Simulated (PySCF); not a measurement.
# CH5BCl2OSi: core binding energies at several levels of theory, part 3 of 4

PySCF 2.14.0. Atoms count from 0. Earlier steps stand in the parts before.

**6. Core-electron binding energies: HF, X2C**

Job settings and geometry (Å):

```
{"job": {"kind": "xps", "xc": "HF"}, "charge": 0, "multiplicity": 1}
C      1.991988     0.357146    -0.315270
O      0.602741     0.384719    -0.483285
Si    -0.482944    -0.299541     0.578322
B     -2.328195    -0.100911    -0.206048
Cl    -3.680430    -0.834813     0.631505
Cl    -2.626340     0.779581    -1.678763
H      2.377878    -0.673979    -0.203772
H      2.464974     0.801153    -1.204358
H      2.314097     0.938535     0.568535
H     -0.426375     0.368688     1.921119
H     -0.167508    -1.750312     0.797144
```

Level: delta-SCF UKS HF, pcX-2 on the ionised atom, pcseg-1 elsewhere, spin-free X2C.

The log of the run:

```text
ground state, core basis on atom 0 (C), 152 functions
  cycle   1  E = -1351.26412566  |g| = 6.41e-01
  cycle   2  E = -1351.35831577  |g| = 3.67e-01
  cycle   3  E = -1351.38939731  |g| = 6.52e-02
  cycle   4  E = -1351.39105665  |g| = 2.08e-02
  cycle   5  E = -1351.39120962  |g| = 4.72e-03
  cycle   6  E = -1351.39122224  |g| = 1.43e-03
  cycle   7  E = -1351.39122354  |g| = 4.15e-04
  E(ground) = -1351.39122354 Eh
hole in C 1s of atom 0
  cycle   1  E = -1340.09703879  |g| = 1.48e+00
  cycle   2  E = -1340.45340669  |g| = 7.52e-01
  cycle   3  E = -1340.63134786  |g| = 1.20e-01
  cycle   4  E = -1340.63689464  |g| = 3.74e-02
  cycle   5  E = -1340.63770902  |g| = 1.83e-02
  cycle   6  E = -1340.63828777  |g| = 1.09e-02
  cycle   7  E = -1340.63862936  |g| = 3.81e-03
  cycle   8  E = -1340.63866666  |g| = 1.44e-03
  cycle   9  E = -1340.63867011  |g| = 6.97e-04
  cycle  10  E = -1340.63867099  |g| = 3.41e-04
  E(ion) = -1340.63867099 Eh   <S^2> = 0.7941   hole on atom = 1.000   binding energy = 292.592 eV
ground state, core basis on atom 1 (O), 152 functions
  cycle   1  E = -1351.42638536  |g| = 3.89e-02
  cycle   2  E = -1351.42652684  |g| = 8.88e-03
  cycle   3  E = -1351.42653788  |g| = 5.26e-03
  cycle   4  E = -1351.42654229  |g| = 5.27e-04
  cycle   5  E = -1351.42654243  |g| = 1.95e-04
  E(ground) = -1351.42654243 Eh
hole in O 1s of atom 1
  cycle   1  E = -1330.85428220  |g| = 2.21e+00
  cycle   2  E = -1331.37779104  |g| = 1.17e+00
  cycle   3  E = -1331.67227376  |g| = 1.05e-01
  cycle   4  E = -1331.67542568  |g| = 2.04e-02
  cycle   5  E = -1331.67576689  |g| = 1.05e-02
  cycle   6  E = -1331.67588666  |g| = 3.63e-03
  cycle   7  E = -1331.67590388  |g| = 9.71e-04
  cycle   8  E = -1331.67590499  |g| = 3.46e-04
  E(ion) = -1331.67590499 Eh   <S^2> = 0.7686   hole on atom = 1.000   binding energy = 537.442 eV
ground state, core basis on atom 2 (Si), 163 functions
  cycle   1  E = -1351.46418555  |g| = 8.34e-02
  cycle   2  E = -1351.46456279  |g| = 2.94e-02
  cycle   3  E = -1351.46469026  |g| = 1.14e-02
  cycle   4  E = -1351.46471468  |g| = 8.69e-04
  cycle   5  E = -1351.46471511  |g| = 2.92e-04
  E(ground) = -1351.46471511 Eh
hole in Si 1s of atom 2
  cycle   1  E = -1282.49699379  |g| = 4.32e+00
  cycle   2  E = -1283.44060701  |g| = 1.01e+00
  cycle   3  E = -1283.54018165  |g| = 1.10e-01
  cycle   4  E = -1283.54357316  |g| = 4.64e-02
  cycle   5  E = -1283.54445439  |g| = 8.31e-03
  cycle   6  E = -1283.54450918  |g| = 3.46e-03
  cycle   7  E = -1283.54452677  |g| = 1.73e-03
  cycle   8  E = -1283.54453347  |g| = 8.90e-04
  cycle   9  E = -1283.54453546  |g| = 3.92e-04
  E(ion) = -1283.54453546 Eh   <S^2> = 0.7544   hole on atom = 1.000   binding energy = 1848.202 eV
hole in Si 2p of atom 2
  cycle   1  E = -1347.21077975  |g| = 1.21e+00
  cycle   2  E = -1347.49605802  |g| = 4.00e-01
  cycle   3  E = -1347.52722429  |g| = 4.95e-02
  cycle   4  E = -1347.52819029  |g| = 2.43e-02
  cycle   5  E = -1347.52850262  |g| = 7.11e-03
  cycle   6  E = -1347.52856516  |g| = 3.90e-03
  cycle   7  E = -1347.52859270  |g| = 1.91e-03
  cycle   8  E = -1347.52860069  |g| = 8.59e-04
  cycle   9  E = -1347.52860229  |g| = 3.14e-04
  E(ion) = -1347.52860229 Eh   <S^2> = 0.7578   hole on atom = 1.002   binding energy = 107.107 eV
  2p3/2 = 106.904 eV   2p1/2 = 107.498 eV
ground state, core basis on atom 3 (B), 152 functions
  cycle   1  E = -1351.38953008  |g| = 3.36e-02
  cycle   2  E = -1351.38974619  |g| = 9.00e-03
  cycle   3  E = -1351.38976730  |g| = 3.98e-03
  cycle   4  E = -1351.38977192  |g| = 5.63e-04
  cycle   5  E = -1351.38977209  |g| = 2.83e-04
  E(ground) = -1351.38977209 Eh
hole in B 1s of atom 3
  cycle   1  E = -1343.66840293  |g| = 1.16e+00
  cycle   2  E = -1343.80732312  |g| = 7.74e-01
  cycle   3  E = -1344.07057855  |g| = 1.85e-01
  cycle   4  E = -1344.08886510  |g| = 2.46e-02
  cycle   5  E = -1344.08982156  |g| = 1.37e-02
  cycle   6  E = -1344.09026528  |g| = 7.98e-03
  cycle   7  E = -1344.09043071  |g| = 4.80e-03
  cycle   8  E = -1344.09050920  |g| = 2.46e-03
  cycle   9  E = -1344.09053566  |g| = 1.33e-03
  cycle  10  E = -1344.09054395  |g| = 7.10e-04
  cycle  11  E = -1344.09054674  |g| = 3.57e-04
  E(ion) = -1344.09054674 Eh   <S^2> = 0.8007   hole on atom = 1.000   binding energy = 198.622 eV
ground state, core basis on atom 4 (Cl), 163 functions
  cycle   1  E = -1351.57514752  |g| = 1.15e-01
  cycle   2  E = -1351.57534597  |g| = 1.00e-02
  cycle   3  E = -1351.57535576  |g| = 2.71e-03
  cycle   4  E = -1351.57535721  |g| = 7.55e-04
  cycle   5  E = -1351.57535751  |g| = 2.99e-04
  E(ground) = -1351.57535751 Eh
hole in Cl 1s of atom 4
  cycle   1  E = -1246.34849935  |g| = 5.42e+00
  cycle   2  E = -1247.44837323  |g| = 1.14e+00
  cycle   3  E = -1247.56418707  |g| = 1.06e-01
  cycle   4  E = -1247.56645099  |g| = 1.51e-02
  cycle   5  E = -1247.56654924  |g| = 4.69e-03
  cycle   6  E = -1247.56656289  |g| = 2.03e-03
  cycle   7  E = -1247.56656601  |g| = 6.63e-04
  cycle   8  E = -1247.56656660  |g| = 2.30e-04
  E(ion) = -1247.56656660 Eh   <S^2> = 0.7527   hole on atom = 1.000   binding energy = 2830.223 eV
hole in Cl 2p of atom 4
  cycle   1  E = -1343.52896584  |g| = 1.63e+00
  cycle   2  E = -1343.93137656  |g| = 5.55e-01
  cycle   3  E = -1343.97894468  |g| = 3.02e-02
  cycle   4  E = -1343.97950247  |g| = 1.13e-02
  cycle   5  E = -1343.97960665  |g| = 5.67e-03
  cycle   6  E = -1343.97964041  |g| = 2.57e-03
  cycle   7  E = -1343.97964907  |g| = 9.78e-04
  cycle   8  E = -1343.97965072  |g| = 3.74e-04
  E(ion) = -1343.97965072 Eh   <S^2> = 0.7582   hole on atom = 1.001   binding energy = 206.690 eV
  2p3/2 = 206.135 eV   2p1/2 = 207.741 eV
```

It took 50 s on 1 thread of Intel Xeon Platinum 8488C, shared host; peak memory 0.57 GiB.

Binding energies by hole, beside the orbital energy of the ground state; the difference holds orbital relaxation and, for a density functional, its self-interaction error:

```tsv
hole	stands for	environment	ΔSCF (eV; 2p as the shell's mean)	−ε (eV)	⟨S²⟩
C1s on C0	C0	methyl carbon bonded to O	292.59	307.3	0.794
O1s on O1	O1	oxygen bonded to C, Si	537.44	559.8	0.769
Si1s on Si2	Si2	silicon bonded to B, O, 2 H	1848.20	1876.7	0.754
Si2p on Si2	Si2	silicon bonded to B, O, 2 H	107.10	115.7	0.758
B1s on B3	B3	boron bonded to 2 Cl, Si	198.62	210.1	0.801
Cl1s on Cl4	Cl4, Cl5	chlorine bonded to B	2830.22	2863.4	0.753
Cl2p on Cl4	Cl4, Cl5	chlorine bonded to B	206.67	218.9	0.758
```

Each hole run stands for the others of its class of like atoms.

With the spin-orbit splitting: Si2 2p3/2 106.90, 2p1/2 107.50 eV; Cl4 2p3/2 206.14, 2p1/2 207.74 eV. The table gives each 2p level as the mean over the whole 2p shell (two parts 2p3/2, one part 2p1/2), which differs a little from the single hole in the log.

**7. Core holes by ΔSCF: SCAN, X2C**

Settings changed since step 6:

```diff
@@ -1,2 +1,2 @@
-{"job": {"kind": "xps", "xc": "HF"}, "charge": 0, "multiplicity": 1}
+{"job": {"kind": "xps", "basis": "pcX-1"}, "charge": 0, "multiplicity": 1}
 C      1.991988     0.357146    -0.315270
```

With the program's defaults for keys left out, this is: delta-SCF UKS SCAN, pcX-1 on the ionised atom, pcseg-1 elsewhere, spin-free X2C.

The log of the run:

```text
ground state, core basis on atom 0 (C), 131 functions
  cycle   1  E = -1354.17945501  |g| = 6.38e-01
  cycle   2  E = -1353.73185504  |g| = 1.55e+00
  cycle   3  E = -1354.25977239  |g| = 1.18e-01
  cycle   4  E = -1354.26299492  |g| = 5.36e-02
  cycle   5  E = -1354.26362262  |g| = 2.61e-02
  cycle   6  E = -1354.26382387  |g| = 5.07e-03
  cycle   7  E = -1354.26383334  |g| = 1.09e-03
  cycle   8  E = -1354.26383317  |g| = 4.60e-04
  E(ground) = -1354.31146119 Eh
hole in C 1s of atom 0
  cycle   1  E = -1342.96774856  |g| = 1.49e+00
  cycle   2  E = -1340.39663148  |g| = 2.40e+00
  cycle   3  E = -1343.06493565  |g| = 9.42e-01
  cycle   4  E = -1343.43371399  |g| = 4.52e-01
  cycle   5  E = -1343.50604595  |g| = 1.38e-01
  cycle   6  E = -1343.51232144  |g| = 5.07e-02
  cycle   7  E = -1343.51398338  |g| = 1.29e-02
  cycle   8  E = -1343.51409765  |g| = 4.11e-03
  cycle   9  E = -1343.51410993  |g| = 2.47e-03
  cycle  10  E = -1343.51411646  |g| = 1.41e-03
  cycle  11  E = -1343.51411661  |g| = 4.23e-04
  E(ion) = -1343.56039391 Eh   <S^2> = 0.7715   hole on atom = 1.000   binding energy = 292.551 eV
ground state, core basis on atom 1 (O), 131 functions
  cycle   1  E = -1354.26635829  |g| = 4.15e-02
  cycle   2  E = -1354.26609349  |g| = 4.90e-02
  cycle   3  E = -1354.26670433  |g| = 7.94e-03
  cycle   4  E = -1354.26671193  |g| = 6.96e-03
  cycle   5  E = -1354.26671976  |g| = 2.96e-04
  E(ground) = -1354.31218595 Eh
hole in O 1s of atom 1
  cycle   1  E = -1333.66788435  |g| = 2.22e+00
  cycle   2  E = -1332.96561785  |g| = 2.28e+00
  cycle   3  E = -1334.38825483  |g| = 4.75e-01
  cycle   4  E = -1334.43619078  |g| = 2.63e-01
  cycle   5  E = -1334.48075612  |g| = 8.82e-02
  cycle   6  E = -1334.48545064  |g| = 2.21e-02
  cycle   7  E = -1334.48569042  |g| = 9.79e-03
  cycle   8  E = -1334.48574116  |g| = 3.40e-03
  cycle   9  E = -1334.48574894  |g| = 8.13e-04
  cycle  10  E = -1334.48574897  |g| = 3.03e-04
  E(ion) = -1334.53134284 Eh   <S^2> = 0.7615   hole on atom = 1.000   binding energy = 538.264 eV
ground state, core basis on atom 2 (Si), 143 functions
  cycle   1  E = -1354.36182017  |g| = 1.82e-01
  cycle   2  E = -1354.36185659  |g| = 3.86e-02
  cycle   3  E = -1354.36173962  |g| = 3.75e-02
  cycle   4  E = -1354.36194938  |g| = 1.36e-02
  cycle   5  E = -1354.36198696  |g| = 1.03e-03
  cycle   6  E = -1354.36198630  |g| = 2.57e-04
  E(ground) = -1354.36799483 Eh
hole in Si 1s of atom 2
  cycle   1  E = -1285.41589909  |g| = 4.35e+00
  cycle   2  E = -1285.31774639  |g| = 2.20e+00
  cycle   3  E = -1285.95444436  |g| = 9.14e-01
  cycle   4  E = -1286.37483915  |g| = 4.45e-01
  cycle   5  E = -1286.45444787  |g| = 1.89e-01
  cycle   6  E = -1286.47133300  |g| = 4.60e-02
  cycle   7  E = -1286.47181325  |g| = 2.95e-02
  cycle   8  E = -1286.47228174  |g| = 4.37e-03
  cycle   9  E = -1286.47229025  |g| = 1.73e-03
  cycle  10  E = -1286.47229124  |g| = 4.63e-04
  E(ion) = -1286.48506479 Eh   <S^2> = 0.7522   hole on atom = 1.000   binding energy = 1847.189 eV
hole in Si 2p of atom 2
  cycle   1  E = -1350.07205379  |g| = 1.23e+00
  cycle   2  E = -1349.83353285  |g| = 1.17e+00
  cycle   3  E = -1350.30105388  |g| = 3.96e-01
  cycle   4  E = -1350.38058536  |g| = 1.65e-01
  cycle   5  E = -1350.39206406  |g| = 5.85e-02
  cycle   6  E = -1350.39356753  |g| = 2.16e-02
  cycle   7  E = -1350.39377627  |g| = 6.12e-03
  cycle   8  E = -1350.39379710  |g| = 1.40e-03
  cycle   9  E = -1350.39379792  |g| = 3.79e-04
  E(ion) = -1350.40978192 Eh   <S^2> = 0.7514   hole on atom = 1.002   binding energy = 107.708 eV
  2p3/2 = 107.456 eV   2p1/2 = 108.078 eV
ground state, core basis on atom 3 (B), 131 functions
  cycle   1  E = -1354.26013505  |g| = 3.91e-02
  cycle   2  E = -1354.25984021  |g| = 4.71e-02
  cycle   3  E = -1354.26046974  |g| = 1.28e-02
  cycle   4  E = -1354.26051342  |g| = 3.19e-03
  cycle   5  E = -1354.26051635  |g| = 1.29e-03
  cycle   6  E = -1354.26051592  |g| = 2.74e-04
  E(ground) = -1354.31077623 Eh
hole in B 1s of atom 3
  cycle   1  E = -1346.55281292  |g| = 1.17e+00
  cycle   2  E = -1343.57786278  |g| = 2.45e+00
  cycle   3  E = -1346.81184673  |g| = 5.95e-01
  cycle   4  E = -1346.61055439  |g| = 8.05e-01
  cycle   5  E = -1346.95721785  |g| = 2.28e-01
  cycle   6  E = -1346.97941320  |g| = 1.02e-01
  cycle   7  E = -1346.83154255  |g| = 3.98e-01
  cycle   8  E = -1346.98264328  |g| = 6.26e-02
  cycle   9  E = -1346.95437714  |g| = 1.93e-01
  cycle  10  E = -1346.95750738  |g| = 1.83e-01
  cycle  11  E = -1346.95960435  |g| = 1.79e-01
  cycle  12  E = -1346.91823227  |g| = 2.80e-01
  cycle  13  E = -1346.97691963  |g| = 1.07e-01
  cycle  14  E = -1346.98561084  |g| = 3.12e-02
  cycle  15  E = -1346.98655786  |g| = 1.36e-02
  cycle  16  E = -1346.98631693  |g| = 2.13e-02
  cycle  17  E = -1346.98672278  |g| = 1.25e-03
  cycle  18  E = -1346.98670148  |g| = 4.86e-03
  cycle  19  E = -1346.98672453  |g| = 7.01e-04
  cycle  20  E = -1346.98672501  |g| = 1.55e-04
  E(ion) = -1347.03230302 Eh   <S^2> = 0.9960   hole on atom = 1.000   binding energy = 198.057 eV
ground state, core basis on atom 4 (Cl), 143 functions
  cycle   1  E = -1354.44568593  |g| = 3.13e-01
  cycle   2  E = -1354.44583077  |g| = 2.52e-02
  cycle   3  E = -1354.44580402  |g| = 1.50e-02
  cycle   4  E = -1354.44584187  |g| = 1.14e-02
  cycle   5  E = -1354.44587202  |g| = 9.25e-04
  cycle   6  E = -1354.44587022  |g| = 4.10e-04
  E(ground) = -1354.47816786 Eh
hole in Cl 1s of atom 4
  cycle   1  E = -1249.21971343  |g| = 5.47e+00
  cycle   2  E = -1248.57800866  |g| = 2.39e+00
  cycle   3  E = -1245.27739256  |g| = 2.57e+00
  cycle   4  E = -1250.39480618  |g| = 3.57e-01
  cycle   5  E = -1250.40163895  |g| = 3.35e-01
  cycle   6  E = -1250.46101250  |g| = 8.26e-02
  cycle   7  E = -1250.46473919  |g| = 4.15e-02
  cycle   8  E = -1250.46563641  |g| = 7.85e-03
  cycle   9  E = -1250.46565449  |g| = 3.85e-03
  cycle  10  E = -1250.46566229  |g| = 9.45e-04
  cycle  11  E = -1250.46566385  |g| = 1.83e-04
  E(ion) = -1250.50667693 Eh   <S^2> = 0.7523   hole on atom = 1.000   binding energy = 2829.208 eV
hole in Cl 2p of atom 4
  cycle   1  E = -1346.35449652  |g| = 1.70e+00
  cycle   2  E = -1345.28642365  |g| = 1.62e+00
  cycle   3  E = -1346.17839854  |g| = 1.10e+00
  cycle   4  E = -1346.78661214  |g| = 1.88e-01
  cycle   5  E = -1346.81124780  |g| = 1.14e-01
  cycle   6  E = -1346.81681196  |g| = 3.83e-02
  cycle   7  E = -1346.81746260  |g| = 1.42e-02
  cycle   8  E = -1346.81756160  |g| = 5.81e-03
  cycle   9  E = -1346.81758360  |g| = 1.03e-03
  cycle  10  E = -1346.81758369  |g| = 2.18e-04
  E(ion) = -1346.85979949 Eh   <S^2> = 0.7516   hole on atom = 1.001   binding energy = 207.306 eV
  2p3/2 = 206.712 eV   2p1/2 = 208.354 eV
```

It took 45 s on 1 thread of Intel Xeon Platinum 8488C, shared host; peak memory 0.55 GiB.

The holes in one table. −ε is the ground-state orbital energy:

```tsv
hole	stands for	environment	ΔSCF (eV; 2p as the shell's mean)	−ε (eV)	⟨S²⟩
C1s on C0	C0	methyl carbon bonded to O	292.55	275.0	0.772
O1s on O1	O1	oxygen bonded to C, Si	538.26	516.5	0.761
Si1s on Si2	Si2	silicon bonded to B, O, 2 H	1847.19	1793.9	0.752
Si2p on Si2	Si2	silicon bonded to B, O, 2 H	107.66	96.8	0.751
B1s on B3	B3	boron bonded to 2 Cl, Si	198.06 (doubtful)	182.8	0.996
Cl1s on Cl4	Cl4, Cl5	chlorine bonded to B	2829.21	2764.4	0.752
Cl2p on Cl4	Cl4, Cl5	chlorine bonded to B	207.26	194.2	0.752
```

Each hole run stands for the others of its class of like atoms.

Doubtful: the ion did not converge, its hole moved, or its ⟨S²⟩ is well above 0.75.

With the spin-orbit splitting: Si2 2p3/2 107.46, 2p1/2 108.08 eV; Cl4 2p3/2 206.71, 2p1/2 208.35 eV. The table gives each 2p level as the mean over the whole 2p shell (two parts 2p3/2, one part 2p1/2), which differs a little from the single hole in the log.

[end of part 3 of 4]
